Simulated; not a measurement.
# BaB5: from a guess to a relaxed structure, part 3 of 3

The task: take a trial cell of BaB5 to zero force and stress.

DFT PBE, scalar-relativistic, plane waves, PAW. The steps go on from the part before.

### Step 5. Final relaxation

The end of the coarse run is made exact in the group found at a tolerance of 0.06 Å and reduced to its primitive cell.

Contents of input.yaml:

```yaml
crystal:
  lattice:
    - [4.9637215836, 0.0, 0.0]
    - [-2.4818607918, 4.2987089887, 0.0]
    - [0.0, 0.0, 2.9358551923]
  atoms:
    - { symbol: Ba, position: [0.0, 0.0, 0.0] }
    - { symbol: B, position: [0.3333333333, 0.6666666667, 0.0] }
    - { symbol: B, position: [0.6666666667, 0.3333333333, 0.0] }
    - { symbol: B, position: [0.5, 0.0, 0.5] }
    - { symbol: B, position: [0.5, 0.5, 0.5] }
    - { symbol: B, position: [0.0, 0.5, 0.5] }
basis:
  ecutwfc: 420
kpoints:
  mp_grid: { grid: [12, 12, 12] }
hamiltonian:
  xc: pbe
scf:
  occupations: { method: gaussian, width: 0.1 }
output:
  forces: true
  stress: true
  eigenvalues: true
relax:
  adjacent_minimum: "off"
  f_tol: 0.01
  max_steps: 80
  cell: { stress_tol: 0.05 }
```

On the command line:

```console
> dft run input.yaml --threads 1 --pin off --max-ram 2048MiB --backend cpu --events-out ev --progress --plain --runs-dir out
```

Standard output:

```text
Warning: RAYON_NUM_THREADS=1 ignored (pool sized by the plan → 1); use --threads N
Engine: dft, x86_64-unknown-linux-gnu
Pseudopotentials: kind: paw
Pseudopotential: Ba, paw, valence charge 10, recommended cutoff 420 eV (normal), Ba.paw
Pseudopotential: B, paw, valence charge 3, recommended cutoff 420 eV (normal), B.paw
Functional definition: PBE
  parameter kappa = 0.804
  parameter beta = 0.06672455060314922
  exchange = pbe_x(kappa = kappa, mu = beta*pi^2/3)
  correlation = pbe_c(beta = beta)
Crystal: 6 atoms, lattice volume = 62.644 Å³
Basis set: ecut = 420 eV, 1251 PW (Γ), exchange–correlation on 72×72×40 points (8 copies of the dense FFT grid, shifted against one another)
Bands: 19, of which v1, the nominal top of the filled ones, is band 13 counted from 1 (12 counted from 0)
Symmetry: 24 space group operations
Space group: P6/mmm (ITA 191), of the structure as read, at distance tolerance 4.0e-5 Å
k-points: 133 of 1728
Non-local potential: Ba, projectors of the file, l = 0: 3, l = 1: 2, l = 2: 2, l = 3: 2
Non-local potential: B, projectors of the file, l = 0: 2, l = 1: 2, l = 2: 1
PAW form: soft (Blöchl's): semilocal exchange-correlation on the pseudo side does not see the compensation charge
PAW one-centre angular grid: Ba, 194 points (default); XC on 64 Gauss nodes
PAW one-centre angular grid: B, 110 points (default); XC on 64 Gauss nodes
Initial density: superposition of atomic densities (neutral atoms: chi_scale 0, normalization atom), corrected by the library's trained network
Initial wavefunctions: pseudopotential atomic-orbital guess
Functional: x = pbe(κ = 0.804, μ = 0.2195149727645171), c = pbe(β = 0.06672455060314922)
SCF iter   1: F=—  HF=-6722.329929 eV  |F-HF|=—  |Δ(HF+E_count)|=         —  Δρ=4.20e-3  dr2=9.94e-3  ethr=1.77e-3  ⟨swp⟩=8.7  Hψ=16462  notcnv=0  defer=1
preconditioner: auto → none  [metal: Δε(μ)=0.025 eV  Ē_g=10.099 eV  σ=0.100 eV  W_gap=0.14  n_scr=8 (ndim 8)  ℏωp=22.5 eV  f_vac=0.000  D(μ)=1.88/eV (n_scr^D=8)  sad-step TF]
SCF iter   2: F=—  HF=-6722.329666 eV  |F-HF|=—  |Δ(HF+E_count)|=   2.62e-4  Δρ=2.42e-3  dr2=3.20e-3  ethr=3.98e-5  ⟨swp⟩=1.2  Hψ=3729  notcnv=0  defer=2
SCF iter   3: F=—  HF=-6722.329752 eV  |F-HF|=—  |Δ(HF+E_count)|=   8.56e-5  Δρ=8.34e-4  dr2=1.43e-3  ethr=1.28e-5  ⟨swp⟩=2.0  Hψ=3987  notcnv=0  defer=2
SCF iter   4: F=—  HF=-6722.329351 eV  |F-HF|=—  |Δ(HF+E_count)|=   4.01e-4  Δρ=2.98e-4  dr2=1.60e-4  ethr=5.73e-6  ⟨swp⟩=2.4  Hψ=3495  notcnv=0  defer=2
SCF iter   5: F=—  HF=-6722.329313 eV  |F-HF|=—  |Δ(HF+E_count)|=   3.81e-5  Δρ=1.13e-4  dr2=2.47e-5  ethr=6.41e-7  ⟨swp⟩=2.0  Hψ=3672  notcnv=0  defer=2
SCF iter   6: F=—  HF=-6722.329271 eV  |F-HF|=—  |Δ(HF+E_count)|=   4.24e-5  Δρ=4.93e-5  dr2=4.98e-6  ethr=9.89e-8  ⟨swp⟩=2.4  Hψ=3687  notcnv=0  defer=2
SCF iter   7: F=—  HF=-6722.329270 eV  |F-HF|=—  |Δ(HF+E_count)|=   1.31e-6  Δρ=1.88e-5  dr2=7.60e-7  ethr=1.99e-8  ⟨swp⟩=2.3  Hψ=3400  notcnv=0  defer=2
SCF iter   8: F=-6722.329269 eV  HF=-6722.329269 eV  |F-HF|=3.23e-9  |Δ(HF+E_count)|=   2.37e-7  Δρ=1.46e-6  dr2=4.07e-9  ethr=4.00e-10  ⟨swp⟩=6.9  Hψ=13899  notcnv=0
SCF 1 converged in 8 iterations: F = -6722.329269 eV  dr2 = 4.07e-9
relax step   1: F+E_penalty+E_count = -6722.32926934 eV  Δ(F+E_penalty+E_count) = +0.000e0 eV  max|allowed force component| = 7.401e-17 eV/Å  Δτ_max = 0.0000 Å  P = -0.498 GPa  Ω = 62.644 Å³  (8 SCF iters, dr2 threshold 1.00e-7 eV, accepted)
Crystal: 6 atoms, lattice volume = 62.437 Å³
Basis set: ecut = 420 eV, 1227 PW (Γ), exchange–correlation on 72×72×40 points (8 copies of the dense FFT grid, shifted against one another)
Initial density: handed on by an earlier stage of this run
Initial wavefunctions: those handed on with the density
iter 1 solved again at ethr=1.25e-7 eV; its pass at ethr=3.10e-3 eV (dr2=3.11e-5 eV) is discarded
SCF iter   1: F=—  HF=-6722.329923 eV  |F-HF|=—  |Δ(HF+E_count)|=         —  Δρ=2.39e-4  dr2=3.88e-5  ethr=1.25e-7  ⟨swp⟩=2.0  Hψ=16175  notcnv=0
preconditioner: auto → none  [metal: Δε(μ)=0.025 eV  Ē_g=10.117 eV  σ=0.100 eV  W_gap=0.14  n_scr=8 (ndim 8)  ℏωp=22.5 eV  f_vac=0.000  D(μ)=1.89/eV (n_scr^D=8)]
SCF iter   2: F=—  HF=-6722.329876 eV  |F-HF|=—  |Δ(HF+E_count)|=   4.73e-5  Δρ=8.99e-5  dr2=4.37e-6  ethr=1.25e-7  ⟨swp⟩=2.9  Hψ=4075  notcnv=0
iter 3 did not close the SCF: its close was put off for the readings that it lacked (scf_convergence_deferred on its scf_iter line)
SCF iter   3: F=-6722.329874 eV  HF=-6722.329874 eV  |F-HF|=5.58e-10  |Δ(HF+E_count)|=   1.18e-6  Δρ=1.63e-5  dr2=7.09e-8  ethr=1.75e-8  ⟨swp⟩=2.9  Hψ=4238  notcnv=0
iter 4 did not close the SCF: its close was put off for the readings that it lacked (scf_convergence_deferred on its scf_iter line)
SCF iter   4: F=-6722.329874 eV  HF=-6722.329875 eV  |F-HF|=4.42e-9  |Δ(HF+E_count)|=   5.53e-9  Δρ=1.87e-6  dr2=5.28e-9  ethr=2.84e-10  ⟨swp⟩=2.7  Hψ=4232  notcnv=0
iter 5 did not close the SCF: its close was put off for the readings that it lacked (scf_convergence_deferred on its scf_iter line)
SCF iter   5: F=-6722.329875 eV  HF=-6722.329875 eV  |F-HF|=2.73e-11  |Δ(HF+E_count)|=   1.68e-9  Δρ=5.02e-7  dr2=1.11e-10  ethr=2.11e-11  ⟨swp⟩=2.0  Hψ=3732  notcnv=0
SCF iter   6: F=-6722.329875 eV  HF=-6722.329875 eV  |F-HF|=1.82e-12  |Δ(HF+E_count)|=  9.09e-12  Δρ=1.20e-7  dr2=4.32e-12  ethr=1.00e-12  ⟨swp⟩=1.1  Hψ=7120  notcnv=0
SCF 2 converged in 6 iterations: F = -6722.329875 eV  dr2 = 4.32e-12
relax step   2: F+E_penalty+E_count = -6722.32987450 eV  Δ(F+E_penalty+E_count) = -6.052e-4 eV  max|allowed force component| = 2.776e-17 eV/Å  Δτ_max = 0.0000 Å  P = -0.030 GPa  Ω = 62.437 Å³  energy of the carried Pulay correction = +1.919e-4 eV  (6 SCF iters, dr2 threshold 6.00e-7 eV, accepted)
Crystal: 6 atoms, lattice volume = 62.401 Å³
iter 1 solved again at ethr=7.10e-9 eV; its pass at ethr=3.10e-3 eV (dr2=1.78e-6 eV) is discarded
SCF iter   1: F=—  HF=-6722.329936 eV  |F-HF|=—  |Δ(HF+E_count)|=         —  Δρ=5.89e-5  dr2=2.25e-6  ethr=7.10e-9  ⟨swp⟩=2.2  Hψ=16177  notcnv=0
preconditioner: auto → none  [metal: Δε(μ)=0.021 eV  Ē_g=10.120 eV  σ=0.100 eV  W_gap=0.12  n_scr=8 (ndim 8)  ℏωp=22.5 eV  f_vac=0.000  D(μ)=1.91/eV (n_scr^D=8)]
SCF iter   2: F=—  HF=-6722.329902 eV  |F-HF|=—  |Δ(HF+E_count)|=   3.46e-5  Δρ=2.51e-5  dr2=2.42e-7  ethr=7.10e-9  ⟨swp⟩=2.2  Hψ=4116  notcnv=0
SCF iter   3: F=—  HF=-6722.329902 eV  |F-HF|=—  |Δ(HF+E_count)|=   9.68e-9  Δρ=7.66e-6  dr2=2.49e-8  ethr=9.66e-10  ⟨swp⟩=2.0  Hψ=4182  notcnv=0
iter 4 did not close the SCF: its close was put off for the readings that it lacked (scf_convergence_deferred on its scf_iter line)
SCF iter   4: F=-6722.329902 eV  HF=-6722.329902 eV  |F-HF|=1.39e-10  |Δ(HF+E_count)|=  2.26e-10  Δρ=1.70e-6  dr2=7.69e-10  ethr=9.95e-11  ⟨swp⟩=2.5  Hψ=3928  notcnv=0
iter 5 did not close the SCF: its close was put off for the readings that it lacked (scf_convergence_deferred on its scf_iter line)
SCF iter   5: F=-6722.329902 eV  HF=-6722.329902 eV  |F-HF|=1.82e-12  |Δ(HF+E_count)|=  1.82e-10  Δρ=8.53e-8  dr2=2.46e-12  ethr=3.08e-12  ⟨swp⟩=1.2  Hψ=2678  notcnv=0
SCF iter   6: F=-6722.329902 eV  HF=-6722.329902 eV  |F-HF|=1.82e-12  |Δ(HF+E_count)|=    0.00e0  Δρ=1.72e-8  dr2=1.17e-13  ethr=1.00e-12  ⟨swp⟩=1.6  Hψ=5679  notcnv=0
SCF 3 converged in 6 iterations: F = -6722.329902 eV  dr2 = 1.17e-13
relax step   3: F+E_penalty+E_count = -6722.32990154 eV  Δ(F+E_penalty+E_count) = -2.704e-5 eV  max|allowed force component| = 5.089e-17 eV/Å  Δτ_max = 0.0000 Å  P = +0.044 GPa  Ω = 62.401 Å³  energy of the carried Pulay correction = +2.227e-4 eV  (6 SCF iters, dr2 threshold 1.12e-8 eV, rejected (line search))
Crystal: 6 atoms, lattice volume = 62.422 Å³
iter 1 solved again at ethr=1.97e-9 eV; its pass at ethr=3.10e-3 eV (dr2=4.93e-7 eV) is discarded
SCF iter   1: F=—  HF=-6722.329928 eV  |F-HF|=—  |Δ(HF+E_count)|=         —  Δρ=3.19e-5  dr2=6.28e-7  ethr=1.97e-9  ⟨swp⟩=2.2  Hψ=16164  notcnv=0
preconditioner: auto → none  [metal: Δε(μ)=0.024 eV  Ē_g=10.119 eV  σ=0.100 eV  W_gap=0.14  n_scr=8 (ndim 8)  ℏωp=22.5 eV  f_vac=0.000  D(μ)=1.90/eV (n_scr^D=8)]
SCF iter   2: F=—  HF=-6722.329894 eV  |F-HF|=—  |Δ(HF+E_count)|=   3.42e-5  Δρ=1.41e-5  dr2=7.68e-8  ethr=1.97e-9  ⟨swp⟩=2.0  Hψ=4130  notcnv=0
SCF iter   3: F=—  HF=-6722.329894 eV  |F-HF|=—  |Δ(HF+E_count)|=  8.46e-11  Δρ=4.02e-6  dr2=7.10e-9  ethr=3.07e-10  ⟨swp⟩=2.7  Hψ=4265  notcnv=0
SCF iter   4: F=—  HF=-6722.329894 eV  |F-HF|=—  |Δ(HF+E_count)|=  3.46e-11  Δρ=8.12e-7  dr2=1.96e-10  ethr=2.84e-11  ⟨swp⟩=2.6  Hψ=3992  notcnv=0
iter 5 did not close the SCF: its close was put off for the readings that it lacked (scf_convergence_deferred on its scf_iter line)
SCF iter   5: F=-6722.329894 eV  HF=-6722.329894 eV  |F-HF|=2.73e-12  |Δ(HF+E_count)|=  3.09e-11  Δρ=6.36e-8  dr2=1.82e-12  ethr=1.00e-12  ⟨swp⟩=1.8  Hψ=3580  notcnv=0
SCF iter   6: F=-6722.329894 eV  HF=-6722.329894 eV  |F-HF|=5.46e-12  |Δ(HF+E_count)|=  3.64e-12  Δρ=1.62e-8  dr2=8.31e-14  ethr=1.00e-12  ⟨swp⟩=2.3  Hψ=7263  notcnv=0
SCF 4 converged in 6 iterations: F = -6722.329894 eV  dr2 = 8.31e-14
relax step   4: F+E_penalty+E_count = -6722.32989358 eV  Δ(F+E_penalty+E_count) = -1.908e-5 eV  max|allowed force component| = 5.551e-17 eV/Å  Δτ_max = 0.0000 Å  P = -0.000 GPa  Ω = 62.422 Å³  energy of the carried Pulay correction = +2.045e-4 eV  (6 SCF iters, accepted)
Initial wavefunctions: pseudopotential atomic-orbital guess (no wavefunctions were taken with the density)
iter 1 solved again at ethr=2.38e-6 eV; its pass at ethr=3.10e-3 eV (dr2=5.95e-4 eV) is discarded
SCF iter   1: F=—  HF=-6722.329743 eV  |F-HF|=—  |Δ(HF+E_count)|=         —  Δρ=7.05e-6  dr2=5.12e-9  ethr=2.38e-6  ⟨swp⟩=2.1  Hψ=21263  notcnv=0
eigensolver tolerance schedule: the retry pair's looser diagonalisation over-reported the residual by 116242.45 of it (diagonalisation noise at an unbounded share of the residual, at the tolerance the schedule requests for it); recorded, not acted on — ethr = c·dr2/N_el stays at c = 1.0e-1
SCF iter   2: F=—  HF=-6722.329709 eV  |F-HF|=—  |Δ(HF+E_count)|=   3.37e-5  Δρ=3.64e-6  dr2=2.12e-9  ethr=2.05e-11  ⟨swp⟩=3.6  Hψ=6177  notcnv=0
SCF iter   3: F=—  HF=-6722.329709 eV  |F-HF|=—  |Δ(HF+E_count)|=   3.81e-9  Δρ=2.22e-6  dr2=4.47e-10  ethr=8.46e-12  ⟨swp⟩=2.5  Hψ=3968  notcnv=0
iter 4 did not close the SCF: its close was put off for the readings that it lacked (scf_convergence_deferred on its scf_iter line)
SCF iter   4: F=-6722.329709 eV  HF=-6722.329709 eV  |F-HF|=1.82e-12  |Δ(HF+E_count)|=   2.52e-9  Δρ=2.49e-7  dr2=2.88e-11  ethr=1.79e-12  ⟨swp⟩=2.0  Hψ=4192  notcnv=0
iter 5 did not close the SCF: its close was put off for the readings that it lacked (scf_convergence_deferred on its scf_iter line)
SCF iter   5: F=-6722.329709 eV  HF=-6722.329709 eV  |F-HF|=0.00e0  |Δ(HF+E_count)|=  1.46e-11  Δρ=7.25e-8  dr2=3.04e-12  ethr=1.00e-12  ⟨swp⟩=1.0  Hψ=2527  notcnv=0
iter 6 did not close the SCF: its close was put off for the readings that it lacked (scf_convergence_deferred on its scf_iter line)
SCF iter   6: F=-6722.329709 eV  HF=-6722.329709 eV  |F-HF|=5.46e-12  |Δ(HF+E_count)|=  2.73e-12  Δρ=3.44e-8  dr2=3.78e-13  ethr=1.00e-12  ⟨swp⟩=1.0  Hψ=2527  notcnv=0
iter 7 did not close the SCF: its close was put off for the readings that it lacked (scf_convergence_deferred on its scf_iter line)
SCF iter   7: F=-6722.329709 eV  HF=-6722.329709 eV  |F-HF|=9.09e-13  |Δ(HF+E_count)|=  9.09e-13  Δρ=1.44e-8  dr2=8.61e-14  ethr=1.00e-12  ⟨swp⟩=1.0  Hψ=2527  notcnv=0
SCF iter   8: F=-6722.329709 eV  HF=-6722.329709 eV  |F-HF|=2.73e-12  |Δ(HF+E_count)|=  2.73e-12  Δρ=6.38e-9  dr2=1.32e-14  ethr=1.00e-12  ⟨swp⟩=1.6  Hψ=5905  notcnv=0
SCF 5 converged in 8 iterations: F = -6722.329709 eV  dr2 = 1.32e-14
relax step   5: F+E_penalty+E_count = -6722.32970947 eV  Δ(F+E_penalty+E_count) = +1.841e-4 eV  max|allowed force component| = 5.551e-17 eV/Å  Δτ_max = 0.0000 Å  P = -0.004 GPa  Ω = 62.422 Å³  stress off target by 5.47e-3 GPa  SCF on the basis re-selected at this cell (its energy is not comparable with the rows above)  (8 SCF iters)
basis re-selected at this cell: Δ(F+E_penalty+E_count) = +1.841e-4 eV, ΔP = -0.004 GPa vs the last step (what re-selecting the basis moved, of the pressure what is left beyond the Pulay correction that the steps carried, after the strain that the cell walked since its last selection, with what the two solves' SCF thresholds leave and, on support functions, any second-order correction that the steps lacked; it is no measure of the basis error at this ecutwfc). This SCF's stress stands 5.47e-3 GPa from its target on what of the cell is left free (relax.cell.stress_tol is 5.00e-2 GPa) and its largest allowed force component is 5.55e-17 eV/Å (relax.f_tol is 1.00e-2 eV/Å): within both
SCF converged after 8 iterations
Free energy (F): -6722.329709 eV
Harris-Foulkes:  -6722.329709 eV  (|F-HF|=2.73e-12)
Internal energy: -6722.320206 eV  (E = F + TS)
E sigma→0 (E₀):  -6722.324958 eV
Entropy (-TS):   -0.009504 eV (-1.584 meV/atom)
Fermi energy:    12.167132 eV
--- Per-component energies (eV) ---
  E_band       = 87.816938
  E_kinetic    = 395.310551
  E_local      = -155.479816  (includes V_loc(G=0)·N_el)
  E_nonlocal   = 119.607139
  E_hartree    = 50.426539
  E_xc         = -326.255745
  E_vxc        = -323.706511  (∫ρ·V_xc dr)
  E_paw        = -5618.473697  (= ΣΔE_a)
  E_vpaw       = -48.767491  (= ΣTr[D̂ρ^β])
  E_aug_tail   = -0.000011  (compensation charges beyond the density's cutoff)
  E_ewald      = -1187.455165
  E_smearing   = -0.009504  (= −TS)
  E_closure    = 0.000000  (closes the sum)
  Σ components = -6722.329709   (vs F -6722.329709, Δ=0.00e0)
--- Forces (eV/Å), atoms counted from 1 ---
  atom   1  Ba     0.00000000    -0.00000000     0.00000000
  atom   2  B     -0.00000000     0.00000000    -0.00000000
  atom   3  B      0.00000000     0.00000000     0.00000000
  atom   4  B      0.00000000    -0.00000000     0.00000000
  atom   5  B      0.00000000     0.00000000     0.00000000
  atom   6  B      0.00000000     0.00000000     0.00000000
  max |Σ_I F_I| component: 4.63e-18 eV/Å
--- Stress (GPa, compression-positive) ---
       -0.003407      -0.000000      -0.000000
       -0.000000      -0.003407      -0.000000
       -0.000000      -0.000000      -0.005470
  P = ⅓ Tr σ = -0.0041 GPa (-0.041 kbar)
--- Band table (eV; the first three rows and the last of 133) ---
  k-point 0: bands = ["-15.1974", "-1.0655", "-1.0655", "-0.6651", "2.4671", "3.3739", "4.5431", "4.5431", "10.4393", "10.5413", "10.5413", "12.7299", "15.3271", "15.8370", "15.8370", "16.1584", "16.1584", "16.3825", "18.6541"]
  k-point 1: bands = ["-15.1324", "-0.9914", "-0.9914", "-0.6012", "1.9610", "3.4616", "4.6356", "4.6356", "9.8125", "10.5143", "10.5143", "13.5835", "14.5621", "15.1668", "15.1668", "15.7371", "15.7371", "16.4571", "18.9462"]
  k-point 2: bands = ["-14.9471", "-0.7790", "-0.7790", "-0.5202", "0.9176", "3.7212", "4.9110", "4.9110", "8.5051", "10.3615", "10.3615", "13.0862", "13.7910", "13.7910", "14.9436", "14.9436", "15.5051", "16.6741", "19.2673"]
  k-point 132: bands = ["-14.0072", "-3.1348", "-0.3434", "-0.3434", "3.0710", "3.0710", "5.6362", "5.6362", "7.3049", "8.7354", "9.9941", "9.9941", "12.4846", "12.4846", "14.4128", "15.0421", "15.6197", "15.6197", "16.4951"]
--- Relaxed structure (4 steps of the walk, 3 accepted, 1 SCFs on fresh bases) ---
  F+E_penalty+E_count = -6722.32970947 eV   max|allowed force component| = 5.551e-17 eV/Å   (the final SCF, on the basis selected at the relaxed cell)
  cell:  # Å, volume = 62.4221 Å³
    - [4.959959414645598, 5.135072607661757e-33, -1.7250634541363716e-33]
    - [-2.479979707322799, 4.2954508548228825, -2.218691134195276e-19]
    - [-1.0203103485120209e-33, -1.5152818912728827e-19, 2.9298913066099463]
  atoms:
    - { symbol: Ba, position: [2.306667753487825e-36, -2.9467282288108337e-35, -5.561006711402892e-41] }
    - { symbol: B, position: [0.33333333333333337, 0.6666666666666669, -1.504632769052528e-34] }
    - { symbol: B, position: [0.6666666666666667, 0.33333333333333337, 1.3842621475283258e-34] }
    - { symbol: B, position: [0.5, -1.8055593228630336e-35, 0.5000000000000001] }
    - { symbol: B, position: [0.5, 0.5000000000000001, 0.5000000000000001] }
    - { symbol: B, position: [5.551997033978965e-17, 0.5000000000000001, 0.5000000000000001] }
```

Wall time 60 s (1 thread of Intel Xeon Platinum 8259CL at 2.50GHz (Skylake/Cascade Lake), shared host); peak memory 0.51 GiB.

Relaxation path:

| step | E - E(step 1) (eV/cell) | largest force component (eV/Å) | pressure (GPa) | volume (Å³) |
| --- | --- | --- | --- | --- |
| 1 | 0.0000 | 0.0000 | -0.50 | 62.64 |
| 2 | -0.0006 | 0.0000 | -0.03 | 62.44 |
| 3 | -0.0006 | 0.0000 | 0.04 | 62.40 |
| 4 | -0.0006 | 0.0000 | 0.00 | 62.42 |
| 5 | -0.0004 | 0.0000 | 0.00 | 62.42 |

Step 1 is the start. Step 5 repeats the geometry before it on a plane-wave basis chosen anew for that cell, so its energy need not be comparable with the rows above. Step 3 was tried and not accepted.

|  | before | after | change |
| --- | --- | --- | --- |
| a (Å) | 4.964 | 4.960 | -0.1 % |
| b (Å) | 4.964 | 4.960 | -0.1 % |
| c (Å) | 2.936 | 2.930 | -0.2 % |
| volume (Å³/atom) | 10.44 | 10.40 | -0.4 % |
| shortest distance (Å) | 2.051 | 2.048 | -0.1 % |
| space group (0.01 Å) | P6/mmm | P6/mmm | same |

The run keeps the 24 symmetry operations of the start, so it could not have lowered the symmetry.

### Step 6. Results

This closing draws on all 3 parts. Changes of volume or cell count from the first structure of part 1.

```
                              quantity                                                                       value
symmetry at the end (tolerance 0.05 Å)                                                space group P6/mmm (No. 191)
                     conventional cell  a = 4.960 Å, b = 4.960 Å, c = 2.930 Å, α = 90.00°, β = 90.00°, γ = 120.00°
                                volume                                                               10.40 Å³/atom
              energy over the elements                                                               +1.13 eV/atom
                       gap on the mesh                                                                none (metal)
```

The space group P6/mmm (No. 191) is kept, and the volume per atom shrinks by 21.5 % from the first guess. The formation energy is positive, so the separate elements lie lower. No finished test with a distortion of lower symmetry is shown, so the end may be a saddle point.
